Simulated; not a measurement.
# Sr: energy and stress against strain

Computed with an electronic-structure code (DFT PBE+D3(BJ), scalar-relativistic, plane waves, PAW, unless a step's input says otherwise).

### Step 1. The system as given

The structure is hexagonal, space group P6/mmm (No. 191). Conventional cell: a = 10.988 Å, b = 10.988 Å, c = 4.421 Å, α = 90.00°, β = 90.00°, γ = 120.00°. Around Sr (site symmetry 6/mmm) lie 2 Sr at 4.42 Å.

As a file:

```xyz
1
Lattice="10.9876 0.0000 0.0000 -5.4938 9.5156 0.0000 0.0000 0.0000 4.4211" Properties=species:S:1:pos:R:3 pbc="T T T"
Sr    0.0000    0.0000    0.0000
```

The structure comes from the Materials Project (structure only). Such an entry need not be the stable form.

### Step 2. Quick check of gap, pressure and forces

File input.yaml:

```yaml
crystal:
  lattice:
    - [10.9876299658, 0.0, 0.0]
    - [-5.4938149829, 9.5155666777, 0.0]
    - [0.0, 0.0, 4.42111191]
  atoms:
    - { symbol: Sr, position: [0.0, 0.0, 0.0] }
basis:
  ecutwfc: 420
kpoints:
  mp_grid: { grid: [3, 3, 4] }
hamiltonian:
  xc: pbe
  dispersion: d3bj
scf:
  occupations: { method: gaussian, width: 0.1 }
output:
  forces: true
  stress: true
  eigenvalues: true
```

Started as:

```sh
dft run input.yaml --threads 1 --pin off --max-ram 1228MiB --backend cpu --events-out ev --progress --plain --runs-dir out
```

Q: Estimate wall time and peak memory on 1 thread of an x86-64 CPU, shared host.

About 1.3 s, with a peak of 0.56 GiB.
